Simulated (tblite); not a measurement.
**C3H3BF+ (SMILES FBc1c[cH+]1) at GFN1-xTB (ALPB ether, solution state bar1mol)**

Aim: the energy difference between two shapes of C3H3BF+ at GFN1-xTB (ALPB ether, solution state bar1mol), from 2 runs. Input form: a Python script.

Program for the calculation: tblite 0.8.0.

5 further runs of the same task are left out: 5 set aside as unsound or not needed.

### 1 Starting point

The species is C3H3BF+ (8 atoms), meant as a singlet with charge +1. As SMILES, `FBc1c[cH+]1`. The shape is that of a GFN2-xTB optimisation. This is one conformer, not always the lowest.

Bond lengths: F1–B2 1.284 Å, B2–C3 1.601 Å, C3–C4 1.387 Å, C3–C5 1.390 Å, C4–C5 1.372 Å, B2–H6 1.167 Å, C4–H7 1.072 Å, C5–H8 1.072 Å. Some angles: F1–B2–C3 114.9°, B2–C3–C4 151.4°, B2–C3–C5 149.4°, C4–C3–C5 59.2°, C3–C4–C5 60.5°, C3–C5–C4 60.3°, F1–B2–H6 122.4°, C3–B2–H6 122.6°, C3–C4–H7 149.9°, C5–C4–H7 149.6°.

### 2 The response to a field at GFN1-xTB (ALPB ether, solution state bar1mol)

File xtb_job.py:

```python
import json
import numpy as np
from tblite.interface import Calculator
from tblite.library import ffi

symbols = ["F", "B", "C", "C", "C", "H", "H", "H"]
numbers = np.array([9, 5, 6, 6, 6, 1, 1, 1])
positions = np.array([  # bohr
    [-1.352723, 1.604831, 4.050288],
    [-0.668396, 2.296792, 1.828367],
    [-0.004894, 0.032277, -0.065630],
    [0.741226, -0.859051, -2.414352],
    [0.291452, -2.541398, -0.493785],
    [-0.526440, 4.417821, 1.242174],
    [1.287924, -0.502025, -4.331120],
    [0.231850, -4.449228, 0.184059],
])

def dipole(field):
    calc = Calculator("GFN1-xTB", numbers, positions, charge=1, uhf=0)
    calc.set("verbosity", 0)
    calc.set("accuracy", 0.01)
    calc.add("alpb-solvation", "ether", "bar1mol")
    calc.add("electric-field", ffi.new("double[3]", list(field)))
    return calc.singlepoint()

F = 0.0005  # field step, atomic units
sp = dipole([0.0, 0.0, 0.0])
alpha = np.array([(dipole(F * v).get('dipole') - dipole(-F * v).get('dipole')) / (2 * F) for v in np.eye(3)])
print(f"E = {sp.get('energy'):.8f} Eh")
print("polarizability tensor (bohr^3)")
for row in alpha:
    print("".join(f"{v:12.4f}" for v in row))
w = np.linalg.eigvalsh((alpha + alpha.T) / 2)
print("principal values", np.round(w, 3), " isotropic %.3f" % w.mean())
out = {k: np.asarray(sp.get(k)).tolist() for k in ("energy", "gradient", "charges", "dipole", "orbital-energies", "orbital-occupations")}
out.update(symbols=symbols, positions=(positions * 0.529177210903).tolist(), alpha=alpha.tolist())
json.dump(out, open("results.json", "w"))
```

Started as:

```bash
python xtb_job.py
```

What it wrote:

```text
E = -13.98530662 Eh
polarizability tensor (bohr^3)
     18.2227     -1.7329     -5.0795
     -1.7329     32.6817      2.6339
     -5.0794      2.6339     33.1859
principal values [16.611 30.553 36.926]  isotropic 28.030
```

Wall time 0.14 s (1 thread of Arm Neoverse V2, shared host).

### 3 The distorted shape at the same level

File run.py:

```python
# GFN1-xTB finite-field polarizability
import json
import numpy as np
from tblite.interface import Calculator
from tblite.library import ffi

symbols = ["F", "B", "C", "C", "C", "H", "H", "H"]
numbers = np.array([9, 5, 6, 6, 6, 1, 1, 1])
positions = np.array([  # bohr
    [-1.339818, 1.707160, 4.026099],
    [-0.744745, 2.268902, 1.641078],
    [-0.010522, 0.073696, -0.189385],
    [1.079601, -0.653601, -2.415180],
    [0.406136, -2.490704, -0.362984],
    [-0.663362, 4.414085, 1.087817],
    [1.062684, -0.547928, -4.217088],
    [0.246231, -4.796461, -0.081438],
])

def dipole(field):
    tb = Calculator("GFN1-xTB", numbers, positions, charge=1, uhf=0)
    tb.set("verbosity", 0)
    tb.set("accuracy", 0.01)
    tb.add("alpb-solvation", "ether", "bar1mol")
    tb.add("electric-field", ffi.new("double[3]", list(field)))
    return tb.singlepoint()

F = 0.0005  # field step, atomic units
res = dipole([0.0, 0.0, 0.0])
alpha = np.array([(dipole(F * v).get('dipole') - dipole(-F * v).get('dipole')) / (2 * F) for v in np.eye(3)])
print(f"E = {res.get('energy'):.8f} Eh")
print("polarizability tensor (bohr^3)")
for row in alpha:
    print("".join(f"{v:12.4f}" for v in row))
w = np.linalg.eigvalsh((alpha + alpha.T) / 2)
print("principal values", np.round(w, 3), " isotropic %.3f" % w.mean())
out = {k: np.asarray(res.get(k)).tolist() for k in ("energy", "gradient", "charges", "dipole", "orbital-energies", "orbital-occupations")}
out.update(symbols=symbols, positions=(positions * 0.529177210903).tolist(), alpha=alpha.tolist())
json.dump(out, open("results.json", "w"))
```

Started as:

```bash
python run.py
```

What it wrote:

```text
E = -13.94140964 Eh
polarizability tensor (bohr^3)
     20.5141     -2.0538     -6.1938
     -2.0538     37.8929      1.2534
     -6.1938      1.2534     32.7758
principal values [17.829 34.33  39.023]  isotropic 30.394
```

Run time: 0.14 s. Hardware: 1 thread of Arm Neoverse V2, shared host.

### 4 Results

At GFN1-xTB (ALPB ether, solution state bar1mol):

| quantity | value |
| --- | --- |
| first shape: total energy | -13.98531 Eh |
| first shape: HOMO energy | -15.30 eV |
| first shape: LUMO energy | -12.30 eV |
| first shape: HOMO–LUMO gap | 3.00 eV |
| first shape: largest force on an atom | 1.193 eV/Å |
| first shape: mean static polarisability | 28.0 bohr³ |
| distorted shape: total energy | -13.94141 Eh |
| distorted shape: HOMO energy | -15.13 eV |
| distorted shape: LUMO energy | -12.42 eV |
| distorted shape: HOMO–LUMO gap | 2.71 eV |
| distorted shape: largest force on an atom | 8.803 eV/Å |
| distorted shape: mean static polarisability | 30.4 bohr³ |
| energy change with the atoms displaced | 1.194 eV |

**Reading.** With the atoms displaced the energy rises by 1.19 eV (115 kJ/mol). The first shape isn't relaxed at this level, so the change isn't measured from a minimum. The largest force (first shape) is 1.19 eV/Å: the shape isn't a stationary point for this species at this level.
